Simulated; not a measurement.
# ScAl2: the cost of one run

Method: DFT PBE, scalar-relativistic, plane waves, PAW.

1 further run of the same task is left out (it didn't finish).

### Step 1. Starting point

The structure is cubic, space group Fd-3m (No. 227). Conventional cell: a = 7.555 Å, b = 7.555 Å, c = 7.555 Å, α = 90.00°, β = 90.00°, γ = 90.00°. Sc (site symmetry -43m) is surrounded by 12 Al at 3.13 Å and 4 Sc at 3.27 Å. Around Al (site symmetry -3m) lie 6 Al at 2.67 Å.

As a file:

```xyz
6
Lattice="0.0000 3.7777 3.7777 3.7777 0.0000 3.7777 3.7777 3.7777 0.0000" Properties=species:S:1:pos:R:3 pbc="T T T"
Sc    3.7777    3.7777    3.7777
Sc    5.6665    5.6665    5.6665
Al    0.9444    0.9444    0.9444
Al    0.9444    2.8332    2.8332
Al    2.8332    0.9444    2.8332
Al    2.8332    2.8332    0.9444
```

The structure comes from the Materials Project (structure only).

### Step 2. A change within the space group

What differs from the listed cell: strain xx, yy, zz, yz, xz, xy = -2.5, -2.5, -2.5, +0.0, +0.0, +0.0 %.

File input.yaml:

```yaml
crystal:
  lattice:
    - [0.0, 3.6847224289, 3.6847224289]
    - [3.6847224289, 0.0, 3.6847224289]
    - [3.6847224289, 3.6847224289, 0.0]
  atoms:
    - { symbol: Sc, position: [0.5, 0.5, 0.5] }
    - { symbol: Sc, position: [0.75, 0.75, 0.75] }
    - { symbol: Al, position: [0.125, 0.125, 0.125] }
    - { symbol: Al, position: [0.625, 0.125, 0.125] }
    - { symbol: Al, position: [0.125, 0.625, 0.125] }
    - { symbol: Al, position: [0.125, 0.125, 0.625] }
basis:
  ecutwfc: 420
kpoints:
  mp_grid: { grid: [8, 8, 8] }
hamiltonian:
  xc: pbe
scf:
  occupations: { method: gaussian, width: 0.1 }
output:
  forces: true
  stress: true
  eigenvalues: true
```

The run is started by

```sh
> dft run input.yaml --threads 1 --pin off --max-ram 1331MiB --backend cpu --events-out ev --progress --plain --runs-dir out
```

**Question.** How long does this run take on 1 thread of Arm Neoverse N1, shared host, and how much memory does it need?

About 7.8 s, with a peak of 0.38 GiB.
